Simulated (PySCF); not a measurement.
# 3-ethylthiophene: NMR shifts, electronic excitations and K edges in gas and solvents

Aim: compute the NMR shifts, electronic excitations and K edges of 3-ethylthiophene (`CCc1ccsc1`), and see what a dielectric continuum does where one was used.

Programs: PySCF 2.14.0, with density-fitted response routines of our own. Each step states its level of theory. These are calculated values for one molecule, in the gas phase or a continuum, unless marked as measured. Atoms are numbered from 0 throughout.

### 1 The molecule as given

15 atoms, charge 0, multiplicity 1; geometry from: GFN2-xTB. The atoms were then displaced at random by about 0.01 Å, so the start is not that level's minimum.

Bonds of the start (Å): C0–C1 1.52, C1–C2 1.48, C2–C3 1.46, C3–C4 1.32, C4–S5 1.73, S5–C6 1.71, C6–C2 1.37, C0–H7 1.06, C0–H8 1.12, C0–H9 1.10, C1–H10 1.09, C1–H11 1.08, C3–H12 1.08, C4–H13 1.06, C6–H14 1.07.

### 2 Optimising the geometry at PBE0-D3(BJ)/def2-SVP

What the job is given:

```
{"job": {"xc": "PBE0", "basis": "def2-SVP", "d3": "d3bj", "grid": 1, "shake": 0.01, "kind": "geom"}, "charge": 0, "multiplicity": 1}
C     -1.877430    -0.392980     0.680840
C     -1.113040    -0.328860    -0.633920
C      0.269450     0.155310    -0.403650
C      1.346370    -0.641800     0.175340
C      2.481150     0.013450     0.318880
S      2.375190     1.649990    -0.226100
C      0.739330     1.414220    -0.656780
H     -1.398960    -1.023000     1.387330
H     -1.958150     0.631670     1.134530
H     -2.910910    -0.729930     0.507280
H     -1.084060    -1.328580    -1.058210
H     -1.602540     0.340870    -1.331420
H      1.144260    -1.662980     0.449120
H      3.394330    -0.336370     0.736930
H      0.179660     2.221620    -1.087400
```

Command:

```console
$ OMP_NUM_THREADS=1 python probes_run.py task.json out
```

The driver reads the jobs from task.json and runs them one after another.

The log of the run:

```text
step   0  E = -630.93230350  max force = 0.062530
step   1  E = -630.93940234  max force = 0.008695
step   2  E = -630.93956785  max force = 0.001997
step   3  E = -630.93958689  max force = 0.002059
step   4  E = -630.93961521  max force = 0.000575
step   5  E = -630.93961697  max force = 0.000832
step   6  E = -630.93962626  max force = 0.000171
optimisation converged
```

Run time: 70 s. Hardware: 1 thread of Intel Xeon Platinum 8259CL at 2.50GHz, shared host; peak memory 0.63 GiB.

The steps of the relaxation:

```csv
step,energy from step 0 (eV),largest force component (eV/Å)
0,0.0000,3.2154
1,-0.1932,0.4471
2,-0.1977,0.1027
3,-0.1982,0.1059
4,-0.1990,0.0296
5,-0.1990,0.0428
6,-0.1993,0.0088
```

Close pairs (by a distance rule), those that changed most:

```csv
bond,before (Å),after (Å),change (Å)
C3–C4,1.318,1.369,+0.050
C0–H7,1.061,1.101,+0.041
C2–C3,1.460,1.431,-0.028
C4–H13,1.064,1.089,+0.026
C0–H8,1.124,1.101,-0.023
C1–C2,1.483,1.501,+0.018
C1–H11,1.084,1.101,+0.018
C6–H14,1.073,1.090,+0.017
```

The final coordinates are the input of the step that follows.

```csv
at the end point,value
point group (found at 0.08 Å tolerance),C1
"rotational constants (GHz, main isotopes)","5.572, 1.399, 1.216"
dipole moment (D),0.83
```

### 3 Shielding tensors: PBE0/pcSseg-1 in chloroform

What the job is given:

```
{"job": {"kind": "nmr", "xc": "PBE0", "basis": "pcSseg-1", "solvent": "chloroform", "pop": true}, "charge": 0, "multiplicity": 1}
C     -1.797602    -0.359349     0.703056
C     -0.972179    -0.265461    -0.577230
C      0.430128     0.213772    -0.338614
C      1.452401    -0.574915     0.278606
C      2.636687     0.096038     0.420346
S      2.531203     1.697204    -0.190192
C      0.889008     1.472049    -0.642212
H     -1.320302    -1.027148     1.437186
H     -1.901375     0.628719     1.176569
H     -2.806766    -0.749061     0.499425
H     -0.936515    -1.254421    -1.065287
H     -1.468705     0.410240    -1.291504
H      1.308163    -1.608489     0.599266
H      3.570369    -0.268401     0.846919
H      0.335270     2.282679    -1.115308
```

With the program's defaults for keys left out, this is: GIAO PBE0/pcSseg-1 NMR shielding, non-relativistic, IEF-PCM chloroform.

The log of the run:

```text
coarse grid: 13104 points
cycle   1  E = -631.0893171288  dE =  9.993e-01  |g| = 3.600e-01  |ddm| = 3.661e+00
cycle   2  E = -631.0732446992  dE =  1.607e-02  |g| = 4.360e-01  |ddm| = 7.856e-01
cycle   3  E = -631.1245633556  dE = -5.132e-02  |g| = 7.220e-02  |ddm| = 4.907e-01
cycle   4  E = -631.1257835203  dE = -1.220e-03  |g| = 2.952e-02  |ddm| = 9.732e-02
cycle   5  E = -631.1259908084  dE = -2.073e-04  |g| = 6.231e-03  |ddm| = 2.685e-02
cycle   6  E = -631.1259995401  dE = -8.732e-06  |g| = 1.929e-03  |ddm| = 8.038e-03
final grid: 121976 points
cycle   7  E = -631.1709163754  dE = -2.050e-05  |g| = 1.002e-02  |ddm| = 3.247e-02
cycle   8  E = -631.1708950893  dE =  2.129e-05  |g| = 1.334e-02  |ddm| = 2.283e-02
cycle   9  E = -631.1709420042  dE = -4.691e-05  |g| = 1.077e-03  |ddm| = 1.427e-02
cycle  10  E = -631.1709422926  dE = -2.884e-07  |g| = 2.601e-04  |ddm| = 1.197e-03
cycle  11  E = -631.1709423083  dE = -1.568e-08  |g| = 7.099e-05  |ddm| = 2.562e-04
cycle  12  E = -631.1709423094  dE = -1.122e-09  |g| = 2.253e-05  |ddm| = 7.520e-05
cycle  13  E = -631.1709423095  dE = -1.336e-10  |g| = 2.194e-06  |ddm| = 2.374e-05
converged SCF energy = -631.1709423095

GIAO shielding tensors (ppm)
atom      isotropic    diamagn.    paramagn.     s11        s22        s33       span
  0 C      165.034     246.856     -81.822    153.382    157.056    184.663     31.281
  1 C      157.686     243.231     -85.545    144.664    155.862    172.531     27.867
  2 C       33.573     257.621    -224.047    -46.036      6.535    140.222    186.258
  3 C       50.982     249.901    -198.918    -32.613     39.447    146.113    178.726
  4 C       50.371     261.270    -210.900    -39.975     48.046    143.040    183.015
  5 S      290.393    1056.224    -765.831    164.788    306.278    400.111    235.323
  6 C       56.270     254.531    -198.261    -27.797     61.428    135.178    162.975
  7 H       30.006      29.938       0.068     25.172     29.588     35.258     10.086
  8 H       30.233      29.544       0.689     26.103     29.235     35.362      9.259
  9 H       29.918      27.997       1.921     25.778     26.465     37.512     11.733
 10 H       28.567      29.586      -1.019     24.523     27.128     34.051      9.528
 11 H       28.647      30.176      -1.529     23.416     28.793     33.732     10.315
 12 H       24.033      31.589      -7.556     20.711     24.469     26.919      6.208
 13 H       23.955      29.786      -5.831     20.899     24.279     26.687      5.789
 14 H       24.281      31.269      -6.988     20.878     25.610     26.355      5.477
```

Run time: 28 s. Hardware: 1 thread of Intel Xeon Platinum 8259CL at 2.50GHz, shared host; peak memory 0.87 GiB.

Shifts follow as δ = σ(reference) − σ, with reference shieldings (ppm) from runs at the same level and on the same kind of geometry: 1H TMS 31.25, 13C TMS 185.2, 33S CS2 495. The references are single molecules in the same continuum. Atoms listed in one row are averaged.

```csv
atoms,environment,σ (ppm),δ (ppm)
C2,substituted aromatic carbon,33.6,151.6
C4,aromatic CH next to the ring sulfur,50.4,134.8
C3,aromatic CH,51.0,134.2
C6,aromatic CH next to the ring sulfur,56.3,128.9
C1,sp3 CH2 on an aromatic ring,157.7,27.5
C0,methyl carbon,165.0,20.1
H13,hydrogen on an aromatic CH next to the ring sulfur,23.95,7.29
H12,hydrogen on an aromatic CH,24.03,7.21
H14,hydrogen on an aromatic CH next to the ring sulfur,24.28,6.97
"H10, H11",hydrogen on an sp3 CH2 on an aromatic ring,28.61,2.64
"H7, H8, H9",hydrogen on a methyl carbon,30.05,1.19
S5,aromatic ring sulfur,290,205
```

The run also stored atomic charges by several schemes (e):

```csv
atoms,Mulliken,IAO,Hirshfeld,ESP fit
C0,-0.29,-0.41,-0.11,-0.10
C1,-0.12,-0.25,-0.06,0.12
C2,-0.24,-0.02,-0.02,0.02
C3,-0.03,-0.20,-0.08,-0.26
C4,-0.28,-0.33,-0.09,-0.25
S5,0.24,0.33,0.08,0.05
C6,-0.27,-0.35,-0.10,-0.35
```

Mayer bond orders: C0–C1 1.04, C1–C2 1.04, C2–C3 1.23, C3–C4 1.58, C4–S5 1.17, S5–C6 1.16, C6–C2 1.57.

Ring of atoms C2, C3, C4, S5, C6: NICS(0) -12.7, NICS(1) -11.5, NICS(1)zz -26.9 ppm (means of both faces).

### 4 Nuclear shieldings: PBE0/pcSseg-1 in cyclohexane

Settings changed since step 3:

```diff
@@ -1,2 +1,2 @@
-{"job": {"kind": "nmr", "xc": "PBE0", "basis": "pcSseg-1", "solvent": "chloroform", "pop": true}, "charge": 0, "multiplicity": 1}
+{"job": {"kind": "nmr", "xc": "PBE0", "basis": "pcSseg-1", "solvent": "cyclohexane", "pop": false}, "charge": 0, "multiplicity": 1}
 C     -1.797602    -0.359349     0.703056
```

Level: GIAO PBE0/pcSseg-1 NMR shielding, non-relativistic, IEF-PCM cyclohexane.

The log of the run:

```text
coarse grid: 13104 points
cycle   1  E = -631.0867321371  dE =  1.002e+00  |g| = 3.650e-01  |ddm| = 3.662e+00
cycle   2  E = -631.0662885505  dE =  2.044e-02  |g| = 4.568e-01  |ddm| = 8.266e-01
cycle   3  E = -631.1224397635  dE = -5.615e-02  |g| = 8.249e-02  |ddm| = 5.391e-01
cycle   4  E = -631.1241200550  dE = -1.680e-03  |g| = 3.015e-02  |ddm| = 1.126e-01
cycle   5  E = -631.1243353334  dE = -2.153e-04  |g| = 6.778e-03  |ddm| = 2.810e-02
cycle   6  E = -631.1243458373  dE = -1.050e-05  |g| = 2.183e-03  |ddm| = 9.079e-03
cycle   7  E = -631.1243468282  dE = -9.908e-07  |g| = 4.586e-04  |ddm| = 2.088e-03
final grid: 121976 points
cycle   8  E = -631.1692818233  dE = -2.199e-05  |g| = 8.980e-03  |ddm| = 3.142e-02
cycle   9  E = -631.1692604335  dE =  2.139e-05  |g| = 1.248e-02  |ddm| = 2.133e-02
cycle  10  E = -631.1693025924  dE = -4.216e-05  |g| = 1.504e-03  |ddm| = 1.421e-02
cycle  11  E = -631.1693031845  dE = -5.921e-07  |g| = 2.224e-04  |ddm| = 1.547e-03
cycle  12  E = -631.1693031954  dE = -1.093e-08  |g| = 7.803e-05  |ddm| = 2.567e-04
cycle  13  E = -631.1693031967  dE = -1.348e-09  |g| = 2.296e-05  |ddm| = 8.349e-05
cycle  14  E = -631.1693031969  dE = -1.335e-10  |g| = 3.976e-06  |ddm| = 2.517e-05
converged SCF energy = -631.1693031969

GIAO shielding tensors (ppm)
atom      isotropic    diamagn.    paramagn.     s11        s22        s33       span
  0 C      164.832     246.746     -81.913    153.202    156.967    184.328     31.126
  1 C      157.434     243.227     -85.792    144.669    155.415    172.220     27.551
  2 C       34.161     257.569    -223.408    -45.130      7.289    140.324    185.454
  3 C       51.441     250.013    -198.572    -32.010     40.500    145.833    177.842
  4 C       50.509     261.267    -210.759    -40.081     48.747    142.861    182.942
  5 S      287.667    1056.184    -768.517    161.519    301.719    399.763    238.243
  6 C       56.306     254.654    -198.349    -28.097     62.096    134.918    163.014
  7 H       30.024      29.956       0.068     25.197     29.618     35.257     10.060
  8 H       30.215      29.532       0.683     26.094     29.220     35.330      9.236
  9 H       29.956      28.042       1.913     25.824     26.521     37.522     11.698
 10 H       28.594      29.647      -1.053     24.559     27.175     34.048      9.490
 11 H       28.698      30.250      -1.552     23.480     28.863     33.751     10.271
 12 H       24.129      31.677      -7.548     20.831     24.543     27.012      6.180
 13 H       24.051      29.859      -5.808     21.043     24.381     26.728      5.685
 14 H       24.376      31.391      -7.014     21.033     25.649     26.447      5.414
```

It took 25 s on 1 thread of Intel Xeon Platinum 8259CL at 2.50GHz, shared host; peak memory 0.85 GiB.

In short: δ C2 150.7, C4 134.3, C3 133.4, C6 128.5, H13 7.21, H12 7.13 ppm.

### 5 Ultraviolet spectrum: CAM-B3LYP/def2-SVPD

Settings changed since step 4:

```diff
@@ -1,2 +1,2 @@
-{"job": {"kind": "nmr", "xc": "PBE0", "basis": "pcSseg-1", "solvent": "cyclohexane", "pop": false}, "charge": 0, "multiplicity": 1}
+{"job": {"kind": "uv", "xc": "CAM-B3LYP", "basis": "def2-SVPD", "dynamic": true, "nstates": 6, "ntriplets": 0}, "charge": 0, "multiplicity": 1}
 C     -1.797602    -0.359349     0.703056
```

With the program's defaults for keys left out, this is: TDDFT CAM-B3LYP/def2-SVPD, vertical, gas phase, core orbitals frozen in the response.

The log of the run:

```text
coarse grid: 13104 points
cycle   1  E = -631.1140867799  dE =  1.149e+00  |g| = 2.770e-01  |ddm| = 7.210e+00
cycle   2  E = -631.1254381909  dE = -1.135e-02  |g| = 2.288e-01  |ddm| = 1.225e+00
cycle   3  E = -631.1383462051  dE = -1.291e-02  |g| = 6.637e-02  |ddm| = 6.183e-01
cycle   4  E = -631.1394674865  dE = -1.121e-03  |g| = 2.526e-02  |ddm| = 1.694e-01
cycle   5  E = -631.1396329549  dE = -1.655e-04  |g| = 4.084e-03  |ddm| = 6.267e-02
cycle   6  E = -631.1396377989  dE = -4.844e-06  |g| = 1.005e-03  |ddm| = 1.125e-02
final grid: 121976 points
cycle   7  E = -631.2257192576  dE = -2.929e-05  |g| = 3.328e-03  |ddm| = 1.032e-01
cycle   8  E = -631.2257192155  dE =  4.207e-08  |g| = 3.373e-03  |ddm| = 1.590e-02
cycle   9  E = -631.2257222506  dE = -3.035e-06  |g| = 3.607e-04  |ddm| = 7.708e-03
cycle  10  E = -631.2257222775  dE = -2.691e-08  |g| = 2.088e-04  |ddm| = 1.299e-03
cycle  11  E = -631.2257222890  dE = -1.144e-08  |g| = 3.624e-05  |ddm| = 4.308e-04
cycle  12  E = -631.2257222893  dE = -3.635e-10  |g| = 1.108e-05  |ddm| = 1.092e-04
converged SCF energy = -631.2257222893

Static polarisability (au): isotropic 87.481, principal 64.166 87.471 110.807

Singlet excitations
state   eV       nm        f      main configurations
  1   5.7238    216.6   0.08858   H->L 0.81, H-1->L 0.09
  2   5.9160    209.6   0.09132   H-1->L 0.76, H->L 0.12
  3   6.1769    200.7   0.00473   H->L+1 0.54, H->L+2 0.13, H-1->L+1 0.09
  4   6.3643    194.8   0.00293   H-1->L+1 0.44, H-1->L+2 0.19, H->L+1 0.13
  5   6.6346    186.9   0.01458   H->L+2 0.65, H->L+1 0.17
  6   6.9029    179.6   0.00526   H-1->L+2 0.61, H-1->L+1 0.20
```

Run time: 47 s. Hardware: 1 thread of Intel Xeon Platinum 8259CL at 2.50GHz, shared host; peak memory 0.99 GiB.

Frontier orbitals and where they lie:

```csv
orbital,eV,atoms
HOMO−3,-11.03,"C1 22 %, C0 18 %, H11 13 %"
HOMO−2,-10.80,"S5 36 %, C1 14 %, C6 10 %"
HOMO−1,-8.28,"S5 36 %, C3 26 %, C4 14 %"
HOMO,-7.96,"C6 28 %, C2 21 %, C4 21 %"
LUMO,0.73,"S5 22 %, C4 22 %, C6 19 %"
LUMO+1,1.27,"S5 42 %, C0 8 %, C1 8 %"
LUMO+2,1.45,"S5 53 %, H13 9 %, C3 7 %"
```

With each of the 6 states as a Gaussian band of 0.4 eV half-width at 1/e, the curve within the window shown has maxima at 213 nm (ε 7,000) L/(mol cm). Beyond the last state computed it falls off for lack of states. The curve at chosen wavelengths:

| nm | ε (L/mol/cm) |
| --- | --- |
| 172 | 202 |
| 175 | 353 |
| 178 | 534 |
| 180 | 656 |
| 183 | 823 |
| 186 | 978 |
| 189 | 1175 |
| 191 | 1377 |
| 194 | 1862 |
| 197 | 2624 |
| 200 | 3643 |
| 202 | 4405 |
| 205 | 5528 |
| 208 | 6430 |
| 211 | 6928 |
| 213 | 6988 |
| 216 | 6677 |
| 219 | 5972 |
| 222 | 5023 |
| 224 | 4334 |
| 227 | 3321 |
| 230 | 2419 |
| 233 | 1681 |
| 235 | 1287 |
| 238 | 833 |
| 241 | 519 |

Ground-state properties from the same run:

```csv
property,computed
dipole moment (D),0.92
polarisability (Å³),12.96
HOMO–LUMO gap (eV),8.70
−ε(HOMO) (eV),7.96
C6 with itself (au),2968
```

[end of part 1 of 2]
